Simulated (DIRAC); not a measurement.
# Cu2 at HF/aug-cc-pVDZ (ECP-SO, core potential, basis special Cu:aug-cc-pVDZ-PP)

We compute a point of an energy scan of Cu2. 

The results are computed with DIRAC 26.1 (patched).

## (1) The system as given

Cu2: 2 atoms, total charge 0, spin state singlet.

Bond lengths: Cu1–Cu2 2.243 Å.

## (2) A point of an energy scan at HF/aug-cc-pVDZ (ECP-SO, core potential, basis special Cu:aug-cc-pVDZ-PP)

Contents of Cu2.mol:

```
INTGRL
Cu2
basis from the library
C   1              A
       29.    2
Cu1       0.00000000      0.00000000      0.00000000
Cu2       0.00000000      0.00000000      2.24324147
LARGE BASIS aug-cc-pVDZ-PP
ECPLIB ECPDS10MDFSO
FINISH
```

Contents of scf.inp:

```
**DIRAC
.WAVE FUNCTION
**HAMILTONIAN
.ECP
**WAVE FUNCTION
.SCF
**END OF INPUT
```

Started as:

```bash
pam --inp=scf.inp --mol=Cu2.mol --noarch --mw=122 --aw=276
```

Log:

```text
*************************************************************************
    ********************* DIRAC: No title specified !!! *********************
    *************************************************************************

 Jobs in this run:
   * Wave function

    **************************************************************************
    ************************** General DIRAC set-up **************************
    **************************************************************************

   CODATA Recommended Values of the Fundamental Physical Constants: 2022
 * The speed of light :        137.035999177
 * Running in two-component mode
 * Direct evaluation of the following two-electron integrals:
   - LL-integrals
 * Spherical transformation embedded in MO-transformation
   for large components
 * Transformation to scalar RKB basis embedded in
   MO-transformation for small components
 * Thresholds for linear dependence:
   Large components:   1.00D-06
   Small components:   1.00D-08
 * General print level   :   0

    *************************************************************************
    ****************** Output from HERMIT input processing ******************
    *************************************************************************

   ***************************************************************************
   ****************** Output from MOLECULE input processing ******************
   ***************************************************************************

  Title Cards
  -----------

  Cu2
  basis from the library

  Coordinates are entered in Angstroms and converted to atomic units.
          - Conversion factor : 1 bohr = 0.52917721 A

  * This atomic center has RECP with  10 core electrons.
    The charge value is changed as  19.000

                     SYMADD: Detection of molecular symmetry
                     ---------------------------------------

[... 101 lines left out ...]
  Nuclear repulsion energy                       :     85.159344440251 Hartree
[... 86 lines left out ...]
   Nuclear repulsion energy                          :   85.159344440251 Hartree
[... 55 lines left out ...]
   to improve convergence (default value).
[... 2 lines left out ...]
 * Convergence on norm of error vector (gradient).
[... 1 line left out ...]
   Allowed convergence:1.000D-06
[... 5 lines left out ...]
 * DIIS will be activated when convergence reaches : 1.00D+20
[... 4 lines left out ...]
 * No quadratic convergent Hartree-Fock
[... 18 lines left out ...]
                    All dipole components are zero by symmetry
[... 96 lines left out ...]
* Convergence on norm of error vector (gradient).
  Desired convergence:1.000D-07
[... 2 lines left out ...]
* ERGVAL - convergence in total energy
[... 1 line left out ...]
* EVCVAL - convergence in error vector (gradient)
[... 14 lines left out ...]
                                   TOTAL ENERGY
[... 6 lines left out ...]
   Other contributions to the total energy
[... 3 lines left out ...]
   Total energy                             :    -392.35137408754622
[... 52 lines left out ...]
* Block   3 in E1u:  Omega =  5/2
  * Closed shell, f = 1.0000
 -0.45738680803191  ( 2)
  * Virtual eigenvalues, f = 0.0000
  0.33514728894890  ( 2)     1.18455739795935  ( 2)     3.05777197724353  ( 2)     3.08615423606255  ( 2)     4.76028687413703  ( 2)
  9.07649605006753  ( 2)     9.09930830758310  ( 2)

* Block   4 in E1u:  Omega =  7/2
  * Virtual eigenvalues, f = 0.0000
  3.05665172042140  ( 2)     9.08176019482631  ( 2)

* Occupation in fermion symmetry E1g
  * Inactive orbitals
      1/2  1/2  1/2  3/2  1/2  3/2  5/2  1/2  3/2  1/2
  * Virtual orbitals
      1/2  1/2  3/2  1/2  1/2  1/2  3/2  3/2  5/2  1/2  1/2  3/2  1/2  1/2  3/2  1/2  3/2  5/2
      1/2  1/2  3/2  1/2  1/2  3/2  5/2  3/2  7/2  5/2  1/2  1/2  3/2  3/2  5/2  1/2  3/2  1/2
      1/2  3/2  5/2  5/2  7/2  1/2  3/2  1/2

* Occupation in fermion symmetry E1u
  * Inactive orbitals
      1/2  1/2  3/2  1/2  1/2  3/2  3/2  5/2  1/2
  * Virtual orbitals
      1/2  1/2  3/2  1/2  1/2  3/2  1/2  1/2  1/2  3/2  3/2  5/2  1/2  1/2  3/2  1/2  1/2  1/2
      3/2  3/2  5/2  1/2  1/2  3/2  1/2  3/2  7/2  5/2  5/2  3/2  1/2  1/2  3/2  1/2  3/2  5/2
      1/2  1/2  3/2  5/2  7/2  3/2  5/2  1/2  1/2

* Occupation of subblocks
                       E1g:   1/2  3/2  5/2  7/2
  closed shells (f=1.0000):    6    3    1    0
 virtual shells (f=0.0000):   21   14    7    2
tot.num. of pos.erg shells:   27   17    8    2
                       E1u:   1/2  3/2  5/2  7/2
  closed shells (f=1.0000):    5    3    1    0
 virtual shells (f=0.0000):   22   14    7    2
tot.num. of pos.erg shells:   27   17    8    2

* HOMO - LUMO gap:

    E(LUMO) :     0.00657938 au (symmetry E1u)
  - E(HOMO) :    -0.24247517 au (symmetry E1g)
  ------------------------------------------
    gap     :     0.24905455 au

 * Closing HDF5 checkpoint file
    - Checkpoint file contains all required data, can be used for restarts
    - Checkpoint file closed

*****************************************************
********** E N D   of   D I R A C  output  **********
*****************************************************

>>>> Total WALL time used in DIRAC: 6s
```

Wall time 6 s (1 thread of Arm Neoverse V1, shared host).

## (3) Outcome

Level: HF/aug-cc-pVDZ (ECP-SO, core potential, basis special Cu:aug-cc-pVDZ-PP).

```
     quantity          value
 total energy  -392.35137 Eh
  HOMO energy       -6.60 eV
  LUMO energy        0.18 eV
HOMO–LUMO gap        6.78 eV
```
